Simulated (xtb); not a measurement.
**CH8AlAsS (SMILES C[S][AlH2-][AsH3+]): GFN1-xTB**

Aim: the vertical singlet–triplet gap of CH8AlAsS at GFN1-xTB, from 2 runs. 

The results are computed with xtb 6.7.1.

18 further runs of the same task are left out: 18 set aside as unsound or not needed.

## Step 1: The system as given

CH8AlAsS: 12 atoms, total charge 0, spin state singlet. As SMILES, `C[S][AlH2-][AsH3+]`. The shape comes from GFN2-xTB, which is rough for such elements, and wasn't checked as a minimum. This is one conformer, not always the lowest.

Bond lengths: C1–S2 1.841 Å, S2–Al3 2.201 Å, Al3–As4 2.656 Å, C1–H5 1.088 Å, C1–H6 1.085 Å, C1–H7 1.097 Å, Al3–H8 1.554 Å, Al3–H9 1.559 Å, As4–H10 1.502 Å, As4–H11 1.484 Å, As4–H12 1.486 Å. Some angles: C1–S2–Al3 93.3°, S2–Al3–As4 103.6°, S2–C1–H5 108.7°, S2–C1–H6 107.7°, S2–C1–H7 110.5°, S2–Al3–H8 121.8°, S2–Al3–H9 115.8°, As4–Al3–H8 89.9°, As4–Al3–H9 93.9°, Al3–As4–H10 166.5°.

## Step 2: Energy and gradient at GFN1-xTB

Input file mol.coord:

```
$coord
     -1.788436804346      3.575153957918      0.367854087420  c
      0.751922024989      3.105330248814      2.696922638760  s
      0.397031458784     -1.036949416366      2.601245805070  al
      1.159913895295     -2.175074769444     -2.227080032394  as
     -0.955766782052      4.245175252666     -1.388703037204  h
     -3.064984596053      4.993828051459      1.117395057491  h
     -2.821739049291      1.805123086026      0.050739146446  h
      2.621806025306     -2.798533212481      3.360254303026  h
     -2.355071182815     -2.086371025154      2.623563470602  h
      1.192133725720     -2.296527467474     -5.061895986468  h
      0.903251293049     -4.960096440134     -2.023159686286  h
      3.959939991415     -2.371039368568     -2.117135766463  h
$end
```

Launch:

```console
$ xtb mol.coord --gfn1 --grad > run.log 2> xtb.err
```

The log of the run, shortened:

```text
* xtb version 6.7.1
[...]
[WARNING] Please study the warnings concerning your input carefully
-1- prog_main_parseArguments: The use of '--gfn1' is discouraged, please use '--gfn 1' next time
########################################################################
[...]
          :  # basis functions                  50          :
[...]
          :  # electrons                        26          :
[...]
          :  Hamiltonian                  GFN1-xTB          :
[...]
          :  net charge                          0          :
          :  unpaired electrons                  0          :
[...]
   *** convergence criteria satisfied after 11 iterations ***
[...]
         ::                     SUMMARY                     ::
         :::::::::::::::::::::::::::::::::::::::::::::::::::::
         :: total energy             -13.813025071823 Eh    ::
         :: gradient norm              0.021597652172 Eh/a0 ::
         :: HOMO-LUMO gap              4.280357898446 eV    ::
         ::.................................................::
         :: SCC energy               -13.898788634691 Eh    ::
         :: -> electrostatic           0.015923705105 Eh    ::
         :: repulsion energy           0.090630307209 Eh    ::
         :: dispersion energy         -0.004866744340 Eh    ::
         :: halogen bond corr.         0.000000000000 Eh    ::
         :: add. restraining           0.000000000000 Eh    ::
         :: total charge              -0.000000000000 e     ::
         :::::::::::::::::::::::::::::::::::::::::::::::::::::
[...]
        13        2.0000           -0.3886465             -10.5756 (HOMO)
        14                         -0.2313463              -6.2953 (LUMO)
[...]
     #   Z sym  total        # sym  WBO       # sym  WBO       # sym  WBO
 ---------------------------------------------------------------------------
     1   6 c    3.993 --     6 h    0.991     5 h    0.990     2 s    0.966
                             7 h    0.962
     2  16 s    2.277 --     3 al   1.150     1 c    0.966
     3  13 al   3.378 --     2 s    1.150     9 h    0.841     8 h    0.830
                             4 as   0.355
     4  33 as   3.285 --    11 h    0.963    12 h    0.960    10 h    0.943
                             3 al   0.355
     5   1 h    1.016 --     1 c    0.990
     6   1 h    1.017 --     1 c    0.991
     7   1 h    1.010 --     1 c    0.962
     8   1 h    0.979 --     3 al   0.830
     9   1 h    0.975 --     3 al   0.841
    10   1 h    0.998 --     4 as   0.943
[...]
          | TOTAL ENERGY              -13.813025071823 Eh   |
          | GRADIENT NORM               0.021597652172 Eh/α |
          | HOMO-LUMO GAP               4.280357898446 eV   |
           -------------------------------------------------
[...]
```

Standard error:

```text
normal termination of xtb
```

Wall time 0.051 s (1 thread of Intel Xeon Platinum 8488C (Sapphire Rapids), shared host).

## Step 3: The triplet at the same level

Input file .CHRG:

```
0
```

Input file .UHF:

```
2
```

Input file in.coord:

```
$coord angs
    -0.9464000     1.8918900     0.1946600  C
     0.3979000     1.6432700     1.4271500  S
     0.2101000    -0.5487300     1.3765200  Al
     0.6138000    -1.1510000    -1.1785200  As
    -0.5057700     2.2464500    -0.7348700  H
    -1.6219200     2.6426200     0.5913000  H
    -1.4932000     0.9552300     0.0268500  H
     1.3874000    -1.4809200     1.7781700  H
    -1.2462500    -1.1040600     1.3883300  H
     0.6308500    -1.2152700    -2.6786400  H
     0.4779800    -2.6247700    -1.0706100  H
     2.0955100    -1.2547000    -1.1203400  H
$end
```

Launch:

```console
$ xtb in.coord --grad --gfn 1 -P 1 > xtb.out 2> xtb.err
```

The log of the run, shortened:

```text
* xtb version 6.7.1
[...]
          :  # basis functions                  50          :
[...]
          :  # electrons                        26          :
[...]
          :  Hamiltonian                  GFN1-xTB          :
[...]
          :  net charge                          0          :
          :  unpaired electrons                  2          :
[...]
   *** convergence criteria satisfied after 19 iterations ***
[...]
         ::                     SUMMARY                     ::
         :::::::::::::::::::::::::::::::::::::::::::::::::::::
         :: total energy             -13.617120419059 Eh    ::
         :: gradient norm              0.063734089933 Eh/a0 ::
         :: HOMO-LUMO gap              0.044205758283 eV    ::
         ::.................................................::
         :: SCC energy               -13.702883981930 Eh    ::
         :: -> electrostatic           0.006335623861 Eh    ::
         :: repulsion energy           0.090630307211 Eh    ::
         :: dispersion energy         -0.004866744340 Eh    ::
         :: halogen bond corr.         0.000000000000 Eh    ::
         :: add. restraining           0.000000000000 Eh    ::
         :: total charge              -0.000000000000 e     ::
         :::::::::::::::::::::::::::::::::::::::::::::::::::::
[...]
        14        0.7016           -0.2106576              -5.7323 (HOMO)
        15        0.2984           -0.2090330              -5.6881 (LUMO)
[...]
          | TOTAL ENERGY              -13.617120419059 Eh   |
          | GRADIENT NORM               0.063734089933 Eh/α |
          | HOMO-LUMO GAP               0.044205758283 eV   |
           -------------------------------------------------
[...]
```

Standard error:

```text
normal termination of xtb
```

Run time: 0.055 s. Hardware: 1 thread of Intel Xeon Platinum 8488C (Sapphire Rapids), shared host.

## Step 4: Results

At GFN1-xTB:

| quantity | value |
| --- | --- |
| singlet: total energy | -13.81303 Eh |
| singlet: dipole moment | 3.76 D |
| singlet: HOMO energy | -10.58 eV |
| singlet: LUMO energy | -6.30 eV |
| singlet: HOMO–LUMO gap | 4.28 eV |
| singlet: dispersion energy | -12.78 kJ/mol |
| singlet: largest force on an atom | 0.697 eV/Å |
| triplet: total energy | -13.61712 Eh |
| triplet: dipole moment | 0.97 D |
| triplet: HOMO energy (partly filled) | -5.73 eV |
| triplet: LUMO energy | -5.69 eV |
| triplet: dispersion energy | -12.78 kJ/mol |
| triplet: largest force on an atom | 1.822 eV/Å |
| vertical energy of the triplet above the singlet | 5.331 eV |

In words: The method runs without spin polarisation, so open shells lack the exchange term that lowers high spin: such gaps come out too high and can have the wrong sign. The largest force (singlet) is 0.70 eV/Å: the shape isn't a stationary point for this species at this level. At this shape the triplet lies 5.33 eV (123 kcal/mol) above the singlet.
